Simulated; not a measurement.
**RbLaO (element-swapped structure): how the settings move a single-point run**

Aim: see which settings change the result for RbLaO (element-swapped structure), by how much, and at what cost.

Computed with an electronic-structure code (reference: DFT r2SCAN, plane waves, PAW, scalar-relativistic, no spin polarisation, unless a step's input says otherwise).

### Step 1. The structure to begin with

Symmetry: P4/nmm, No. 129, tetragonal system. The conventional cell has a = 4.454 Å, b = 4.454 Å, c = 7.685 Å, α = 90.00°, β = 90.00°, γ = 90.00°. Around O (site symmetry -4m2) lie 4 La at 2.85 Å and 4 Rb at 3.50 Å. La (site symmetry 4mm) is surrounded by 4 O at 2.85 Å and 5 Rb at 3.21 to 3.29 Å. Rb (site symmetry 4mm) has 5 La at 3.21 to 3.29 Å and 4 O at 3.50 Å as nearest neighbours.

Structure file:

```
O La Rb
1.0
     4.45427    0.00000    0.00000
     0.00000    4.45427    0.00000
     0.00000    0.00000    7.68478
O La Rb
2 2 2
Direct
  0.75000 0.25000 0.00000
  0.25000 0.75000 0.00000
  0.25000 0.25000 0.23050
  0.75000 0.75000 0.76950
  0.25000 0.25000 0.64800
  0.75000 0.75000 0.35200
```

### Step 2. The reference run

The input, input.yaml:

```yaml
crystal:
  lattice:
    - [4.454274, 0.0, 0.0]
    - [0.0, 4.454274, 0.0]
    - [0.0, 0.0, 7.684775]
  atoms:
    - { symbol: O, position: [0.75, 0.25, 0.0] }
    - { symbol: O, position: [0.25, 0.75, 0.0] }
    - { symbol: La, position: [0.25, 0.25, 0.2305] }
    - { symbol: La, position: [0.75, 0.75, 0.7695] }
    - { symbol: Rb, position: [0.25, 0.25, 0.648] }
    - { symbol: Rb, position: [0.75, 0.75, 0.352] }
  symmetry: { tolerance: 0.0003 }
kpoints:
  mp_grid: { grid: [4, 4, 3], shift: [0, 0, 0] }
magnetization:
  spin_polarized: false
scf:
  occupations: { method: fermi_dirac, width: 0.1302 }
hamiltonian:
  pseudopotentials: { kind: paw }
  xc: r2scan
basis:
  ecutwfc: 500
output:
  forces: true
  stress: true
  eigenvalues: true
  write_density: true
  write_potential: true
  elf: true
  volumetric_format: npy
```

Command:

```
> dft run input.yaml --threads 1 --pin off --max-ram 2560MiB --backend cpu --events-out ev --progress --plain --runs-dir out
```

Output, shortened:

```text
Warning: RAYON_NUM_THREADS=1 ignored (pool sized by the plan → 1); use --threads N
band count auto-derived: 33 (N_el = 52.0; filled up to band 26; 32 by the electrons, moments and atoms)
[...]
Pseudopotentials: kind: paw
Pseudopotential: O, paw, valence charge 6, recommended cutoff 500 eV (meta_gga), O.paw
Pseudopotential: La, paw, valence charge 11, recommended cutoff 500 eV (meta_gga), La.paw
Pseudopotential: Rb, paw, valence charge 9, recommended cutoff 500 eV (meta_gga), Rb.paw
Functional definition: r2SCAN
[...]
Crystal: 6 atoms, lattice volume = 152.470 Å³
Basis set: ecut = 500 eV, 3849 PW (Γ), exchange–correlation on 144×144×240 points (64 copies of the dense FFT grid, shifted against one another)
Bands: 33, of which v1, the nominal top of the filled ones, is band 26 counted from 1 (25 counted from 0)
Symmetry: 16 space group operations
Space group: P4/nmm (ITA 129), of the structure as read, at distance tolerance 1.6e-3 Å
k-points: 12 of 48
[...]
SCF iter   1: F=—  HF=-20220.455513 eV  |F-HF|=—  |Δ(HF+E_count)|=         —  Δρ=1.54e-2  dr2=6.21e-1  dr2_τ=9.10e-2  ethr=1.77e-3  ⟨swp⟩=8.4  Hψ=2084  notcnv=0
[...]
SCF iter  10: F=-20220.592361 eV  HF=-20220.592361 eV  |F-HF|=1.62e-8  |Δ(HF+E_count)|=   5.98e-8  Δρ=2.61e-6  dr2=2.52e-8  dr2_τ=6.72e-10  ethr=1.92e-10  ⟨swp⟩=9.6  Hψ=3843  notcnv=0
[...]
SCF converged after 10 iterations
Free energy (F): -20220.592361 eV
[...]
E sigma→0 (E₀):  -20220.531693 eV
Entropy (-TS):   -0.121336 eV (-20.223 meV/atom)
Fermi energy:    9.764943 eV
[...]
--- Forces (eV/Å), atoms counted from 1 ---
  atom   1  O      0.00000000     0.00000000    -0.00000000
  atom   2  O      0.00000000     0.00000000     0.00000000
  atom   3  La     0.00000000     0.00000000    -5.82362999
  atom   4  La     0.00000000     0.00000000     5.82362999
  atom   5  Rb     0.00000000     0.00000000     1.76911261
  atom   6  Rb     0.00000000     0.00000000    -1.76911261
[...]
--- Stress (GPa, compression-positive) ---
        2.290521       0.000000       0.000000
        0.000000       2.290521       0.000000
        0.000000       0.000000     -17.341167
  P = ⅓ Tr σ = -4.2534 GPa (-42.534 kbar)
--- Band table (eV; the first three rows and the last of 12) ---
[...]
```

Wall time 15 s (1 thread of AMD EPYC 7R43 (Zen 3), shared host); peak memory 0.82 GiB.

### Step 3. Changing settings: mp_grid.grid [3, 3, 2], occupations.method gaussian, occupations.width 0.001

input.yaml, as its differences from that of step 2:

```diff
@@ -14,3 +14,3 @@
 kpoints:
-  mp_grid: { grid: [4, 4, 3], shift: [0, 0, 0] }
+  mp_grid: { grid: [3, 3, 2], shift: [0, 0, 0] }
 magnetization:
@@ -18,3 +18,3 @@
 scf:
-  occupations: { method: fermi_dirac, width: 0.1302 }
+  occupations: { method: gaussian, width: 0.001 }
 hamiltonian:
@@ -28,5 +28 @@
   eigenvalues: true
-  write_density: true
-  write_potential: true
-  elf: true
-  volumetric_format: npy
```

Command:

```
> dft run input.yaml --threads 1 --pin off --max-ram 2560MiB --backend cpu --events-out ev --progress --plain --runs-dir out
```

Output, shortened:

```text
Warning: RAYON_NUM_THREADS=1 ignored (pool sized by the plan → 1); use --threads N
[...]
[... 5 set-up lines as earlier in the session ...]
[...]
Crystal: 6 atoms, lattice volume = 152.470 Å³
Basis set: ecut = 500 eV, 3849 PW (Γ), exchange–correlation on 144×144×240 points (64 copies of the dense FFT grid, shifted against one another)
Bands: 32, of which v1, the nominal top of the filled ones, is band 26 counted from 1 (25 counted from 0)
[... 2 set-up lines as earlier in the session ...]
k-points: 6 of 18
[...]
SCF iter   8: F=-20220.510693 eV  HF=-20220.510693 eV  |F-HF|=4.91e-9  |Δ(HF+E_count)|=   2.12e-7  Δρ=2.81e-6  dr2=1.64e-8  dr2_τ=1.33e-9  ethr=1.92e-10  ⟨swp⟩=15.0  Hψ=1150  notcnv=0
[...]
SCF converged after 8 iterations
Free energy (F): -20220.510693 eV
[...]
E sigma→0 (E₀):  -20220.510643 eV
Entropy (-TS):   -0.000100 eV (-0.017 meV/atom)
Fermi energy:    9.689462 eV
[...]
--- Forces (eV/Å), atoms counted from 1 ---
  atom   1  O      0.00000000     0.00000000     0.00000000
  atom   2  O      0.00000000     0.00000000    -0.00000000
  atom   3  La     0.00000000     0.00000000    -5.76247924
  atom   4  La     0.00000000     0.00000000     5.76247924
  atom   5  Rb     0.00000000     0.00000000     1.85776383
  atom   6  Rb     0.00000000     0.00000000    -1.85776383
[...]
--- Stress (GPa, compression-positive) ---
        2.467036       0.000000       0.000000
        0.000000       2.467036       0.000000
        0.000000       0.000000     -17.759643
  P = ⅓ Tr σ = -4.2752 GPa (-42.752 kbar)
--- Band table (eV; the first three rows and the last of 6) ---
[...]
```

Wall time 8.1 s (1 thread of AMD EPYC 7R43 (Zen 3), shared host); peak memory 0.77 GiB.

Changing the k-point mesh and smearing moves the energy by +3.5 meV/atom (σ→0 values), and the largest force goes from 5.82 to 5.76 eV/Å. More than one kind of setting changed, and this run alone doesn't tell their shares apart. These settings are too coarse to quote as the system's properties.

### Step 4. Changing settings: dispersion d3bjatm, spin_polarized left out

input.yaml, as its differences from that of step 2:

```diff
@@ -15,4 +15,2 @@
   mp_grid: { grid: [4, 4, 3], shift: [0, 0, 0] }
-magnetization:
-  spin_polarized: false
 scf:
@@ -22,2 +20,3 @@
   xc: r2scan
+  dispersion: d3bjatm
 basis:
@@ -28,5 +27 @@
   eigenvalues: true
-  write_density: true
-  write_potential: true
-  elf: true
-  volumetric_format: npy
```

Command:

```
> dft run input.yaml --threads 1 --pin off --max-ram 2560MiB --backend cpu --events-out ev --progress --plain --runs-dir out
```

Output, shortened:

```text
Warning: RAYON_NUM_THREADS=1 ignored (pool sized by the plan → 1); use --threads N
band count auto-derived: 33 (N_el = 52.0; filled up to band 26; 32 by the electrons, moments and atoms)
[...]
[... 5 set-up lines as earlier in the session ...]
[...]
Crystal: 6 atoms, lattice volume = 152.470 Å³
Basis set: ecut = 500 eV, 3849 PW (Γ), exchange–correlation on 144×144×240 points (64 copies of the dense FFT grid, shifted against one another)
Bands: 33, of which v1, the nominal top of the filled ones, is band 26 counted from 1 (25 counted from 0)
[... 1 set-up line as earlier in the session ...]
[...]
SCF iter  10: F=-20221.242812 eV  HF=-20221.242812 eV  |F-HF|=1.63e-8  |Δ(HF+E_count)|=   5.99e-8  Δρ=2.61e-6  dr2=2.53e-8  dr2_τ=6.73e-10  ethr=1.92e-10  ⟨swp⟩=8.3  Hψ=2514  notcnv=0
[...]
SCF converged after 10 iterations
Free energy (F): -20221.242812 eV
[...]
E sigma→0 (E₀):  -20221.182143 eV
Entropy (-TS):   -0.121336 eV (-20.223 meV/atom)
Fermi energy:    9.764943 eV
[...]
--- Forces (eV/Å), atoms counted from 1 ---
  atom   1  O      0.00000000     0.00000000    -0.00000000
  atom   2  O      0.00000000     0.00000000    -0.00000000
  atom   3  La     0.00000000     0.00000000    -5.82799731
  atom   4  La     0.00000000     0.00000000     5.82799731
  atom   5  Rb     0.00000000     0.00000000     1.77084181
  atom   6  Rb     0.00000000     0.00000000    -1.77084181
[...]
--- Stress (GPa, compression-positive) ---
        1.683760       0.000000       0.000000
        0.000000       1.683760       0.000000
        0.000000       0.000000     -17.945433
  P = ⅓ Tr σ = -4.8593 GPa (-48.593 kbar)
--- Band table (eV; the first three rows and the last of 12) ---
[...]
```

Run time: 13 s. Hardware: 1 thread of AMD EPYC 7R43 (Zen 3), shared host; peak memory 0.81 GiB.

The energy moves by -108.4 meV/atom, nearly all of it the dispersion term itself (-108.4 meV/atom); that offset belongs to the model and is no gain or loss of stability; the pressure goes from -4.3 to -4.9 GPa.

### Step 5. Changing settings: hubbard.sites [{species: La, l: f, u_eff: 1.0}], hubbard.double_counting amf

input.yaml, as its differences from that of step 2:

```diff
@@ -22,2 +22,3 @@
   xc: r2scan
+  hubbard: { sites: [{ species: La, l: f, u_eff: 1.0 }], double_counting: amf }
 basis:
```

Command:

```
> dft run input.yaml --threads 1 --pin off --max-ram 2560MiB --backend cpu --events-out ev --progress --plain --runs-dir out
```

Output, shortened:

```text
Warning: RAYON_NUM_THREADS=1 ignored (pool sized by the plan → 1); use --threads N
O: projections on atomic orbitals take those of the free atom [He] 2s2 2p4, of charge +0.00 (hamiltonian.pseudopotentials.projection_atoms); the dataset's partial waves leave at most 1.9e-8 of an orbital's norm unspanned inside its sphere
La: projections on atomic orbitals take those of the free atom [Kr 4d10] 4f0 5s2 5p6 5d1 6s2, of charge +0.00 (hamiltonian.pseudopotentials.projection_atoms); the dataset's partial waves leave at most 1.9e-5 of an orbital's norm unspanned inside its sphere
Rb: projections on atomic orbitals take those of the free atom [Ar 3d10] 4s2 4p6 5s1, of charge +0.00 (hamiltonian.pseudopotentials.projection_atoms); the dataset's partial waves leave at most 2.5e-6 of an orbital's norm unspanned inside its sphere
band count auto-derived: 33 (N_el = 52.0; filled up to band 26; 32 by the electrons, moments and atoms)
[...]
SCF converged after 12 iterations
Free energy (F): -20220.595412 eV
[...]
E sigma→0 (E₀):  -20220.534808 eV
Entropy (-TS):   -0.121207 eV (-20.201 meV/atom)
Fermi energy:    9.763652 eV
[...]
DFT+U double counting: amf (around mean field; hamiltonian.hubbard.double_counting)
--- Forces (eV/Å), atoms counted from 1 ---
  atom   1  O      0.00000000     0.00000000     0.00000000
  atom   2  O      0.00000000     0.00000000     0.00000000
  atom   3  La     0.00000000     0.00000000    -5.82471928
  atom   4  La     0.00000000     0.00000000     5.82471928
  atom   5  Rb     0.00000000     0.00000000     1.76937755
  atom   6  Rb     0.00000000     0.00000000    -1.76937755
[...]
--- Stress (GPa, compression-positive) ---
        2.287673       0.000000       0.000000
        0.000000       2.287673       0.000000
        0.000000       0.000000     -17.341414
  P = ⅓ Tr σ = -4.2554 GPa (-42.554 kbar)
--- Band table (eV; the first three rows and the last of 12) ---
[...]
Occupation matrices written to <dir>
```

Wall time 25 s (1 thread of AMD EPYC 7R43 (Zen 3), shared host); peak memory 0.9 GiB.

Changing the Hubbard U moves the energy by -0.5 meV/atom. The U term adds an energy of its own, so the shift says nothing about which run is better. Cost: 12 SCF cycles against 10, 25 s against 15 s.

### Step 6. Variant: symmetry.detect false, mp_grid.shift [0.5, 0.5, 0.5], preconditioner resta, tolerance left out

input.yaml, as its differences from that of step 2:

```diff
@@ -12,5 +12,5 @@
     - { symbol: Rb, position: [0.75, 0.75, 0.352] }
-  symmetry: { tolerance: 0.0003 }
+  symmetry: { detect: false }
 kpoints:
-  mp_grid: { grid: [4, 4, 3], shift: [0, 0, 0] }
+  mp_grid: { grid: [4, 4, 3], shift: [0.5, 0.5, 0.5] }
 magnetization:
@@ -19,2 +19,3 @@
   occupations: { method: fermi_dirac, width: 0.1302 }
+  mixing: { preconditioner: resta }
 hamiltonian:
@@ -28,5 +29 @@
   eigenvalues: true
-  write_density: true
-  write_potential: true
-  elf: true
-  volumetric_format: npy
```

Command:

```
> dft run input.yaml --threads 1 --pin off --max-ram 2560MiB --backend cpu --events-out ev --progress --plain --runs-dir out
```

Output, shortened:

```text
Warning: RAYON_NUM_THREADS=1 ignored (pool sized by the plan → 1); use --threads N
band count auto-derived: 33 (N_el = 52.0; filled up to band 26; 32 by the electrons, moments and atoms)
[...]
[... 5 set-up lines as earlier in the session ...]
[...]
Crystal: 6 atoms, lattice volume = 152.470 Å³
Basis set: ecut = 500 eV, 3849 PW (Γ), exchange–correlation on 144×144×240 points (64 copies of the dense FFT grid, shifted against one another)
Bands: 33, of which v1, the nominal top of the filled ones, is band 26 counted from 1 (25 counted from 0)
Symmetry: 1 space group operations
k-points: 24 of 48 (time reversal used)
[...]
SCF iter  11: F=-20220.613168 eV  HF=-20220.613168 eV  |F-HF|=1.69e-9  |Δ(HF+E_count)|=   9.35e-8  Δρ=4.54e-6  dr2=2.81e-8  dr2_τ=1.12e-9  ethr=1.92e-10  ⟨swp⟩=14.2  Hψ=4518  notcnv=0
[...]
SCF converged after 11 iterations
Free energy (F): -20220.613168 eV
[...]
E sigma→0 (E₀):  -20220.554387 eV
Entropy (-TS):   -0.117561 eV (-19.593 meV/atom)
Fermi energy:    9.762417 eV
[...]
--- Forces (eV/Å), atoms counted from 1 ---
  atom   1  O     -0.00000004    -0.00000018     0.00002089
  atom   2  O     -0.00000013    -0.00000010     0.00002101
  atom   3  La    -0.00000019     0.00000008    -5.86122699
  atom   4  La     0.00000014    -0.00000008     5.86121876
  atom   5  Rb    -0.00000014     0.00000018     1.78203111
  atom   6  Rb     0.00000020    -0.00000008    -1.78197960
[...]
--- Stress (GPa, compression-positive) ---
        2.158447       0.000000      -0.000000
        0.000000       2.158447      -0.000001
       -0.000000      -0.000001     -17.171053
  P = ⅓ Tr σ = -4.2847 GPa (-42.847 kbar)
--- Band table (eV; the first three rows and the last of 24) ---
[...]
```

Wall time 42 s (1 thread of AMD EPYC 7R43 (Zen 3), shared host); peak memory 0.76 GiB.

Changing the use of symmetry, k-point mesh and mixing moves the energy by -3.5 meV/atom, and the largest force goes from 5.82 to 5.86 eV/Å. The energy is not variational in the mesh, so the sign tells nothing. Of the settings changed, the mesh is the one that moves energies this far.

### Step 7. Comparison

```csv
run,ending,energy change,pressure (GPa),gap (eV),force (eV/Å),cycles,time
reference,converged,0,-4.3,0.00,5.82,10,15 s
"1: mp_grid.grid [3, 3, 2], occupations.method gaussian, occupations.width 0.001",converged,+3.5 meV/atom (σ→0),-4.3,0.00,5.76,8,8.1 s
"2: dispersion d3bjatm, spin_polarized left out",converged,-108.4 meV/atom (offset of the dispersion model),-4.9,0.00,5.83,10,13 s
"3: hubbard.sites [{species: La, l: f, u_eff: 1.0}], hubbard.double_counting amf",converged,-0.5 meV/atom (U changed: no physical gain or loss),-4.3,0.00,5.82,12,25 s
"4: symmetry.detect false, mp_grid.shift [0.5, 0.5, 0.5], preconditioner resta, tolerance left out",converged,-3.5 meV/atom,-4.3,0.00,5.86,11,42 s
```

Times don't compare one to one where runs were asked for different outputs or read a saved state (see the inputs); cycles may leave out searches for a lower state.

Residual by cycle in the longest SCF loop of each run; runs are numbered as in the table. The quantity is the density residual dr2, in eV.

```csv
cycle,reference,run 1,run 2,run 3,run 4
1,0.621,0.64,0.621,421,0.616
2,0.0843,0.144,0.0843,72.9,1.41
3,0.038,0.0382,0.038,18.4,0.112
4,0.00448,0.0073,0.00448,3.25,0.00516
5,6.2e-4,3.4e-4,6.2e-4,0.586,0.00102
6,1.7e-4,1.9e-5,1.7e-4,0.0955,8.4e-4
7,4.0e-5,5.5e-7,4.0e-5,0.00127,1.1e-4
8,1.4e-5,1.6e-8,1.4e-5,7.4e-4,6.3e-6
9,6.3e-7,-,6.3e-7,7.3e-5,3.3e-6
10,2.5e-8,-,2.5e-8,4.9e-6,4.2e-7
11,-,-,-,1.2e-7,2.8e-8
12,-,-,-,2.3e-9,-
```

A changed U is a change of model: its shifts are not errors of convergence.

The reference is no final answer either: its mesh is coarse for a cell with so small a gap or none; the cell is far from equilibrium (-4 GPa, forces up to 5.8 eV/Å), so its values aren't those of the relaxed material; the structure is made up and not relaxed.
